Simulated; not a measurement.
**Exchange and kinetic functionals tested on atomic densities: Gd³⁺, H, Be³⁺, U⁵⁹⁺, O⁺**

One table from this session's results is given with a row withheld; the runs are named, their logs left out.

Method: non-relativistic Kohn-Sham, PBE, spin-polarised, spherical densities, point nucleus; open shells are filled with parallel spins first. Code: a radial shooting solver on a logarithmic mesh, Libxc functionals.

## The atom as given

```
species : Gd³⁺ ([Xe] 4f7), H (1s1), Be³⁺ (1s1), U⁵⁹⁺ ([Ar] 3d10 4s2 4p3), O⁺ ([He] 2s2 2p3)
```

The first run:

Input:

```text
Z 64
configuration [Xe] 4f7
relativity non-relativistic
functional pbe,pbe
spin polarised
nucleus point
```

Run with:

```
$ python run_ks.py task.json out
```

All runs below come from this command, one after another.

Among the steps run: Gd³⁺, [Xe] 4f7.

One of the session's tables, all rows but one given; the rest of the session is left out.

Sizes of the orbitals, from the radial functions (bohr):

```
  level     <r>  outermost maximum (interpolated)  90 % within  nodes
  4d up  0.6359                             0.560        0.954      1
4d down       ?                                 ?            ?      ?
  5s up   1.399                              1.27         2.00      4
5s down   1.424                              1.28         2.04      4
  5p up   1.551                              1.37         2.25      3
5p down   1.585                              1.40         2.30      3
  4f up  0.8061                             0.555         1.35      0
4f down  0.8406                             0.558         1.44      0
```

Q: Estimate the row for 4d down from the others.

As computed: <r>: 0.6374; outermost maximum (interpolated): 0.560; 90 % within: 0.957; nodes: 1. In the column «<r>» it lies between 4d up (0.6359) and 4f up (0.8061).

Run times: 5 timed runs behind this needed 0.06 to 0.27 s of wall time each (median 0.1 s), on one thread of AMD EPYC 7R43. The hosts were shared with other jobs.
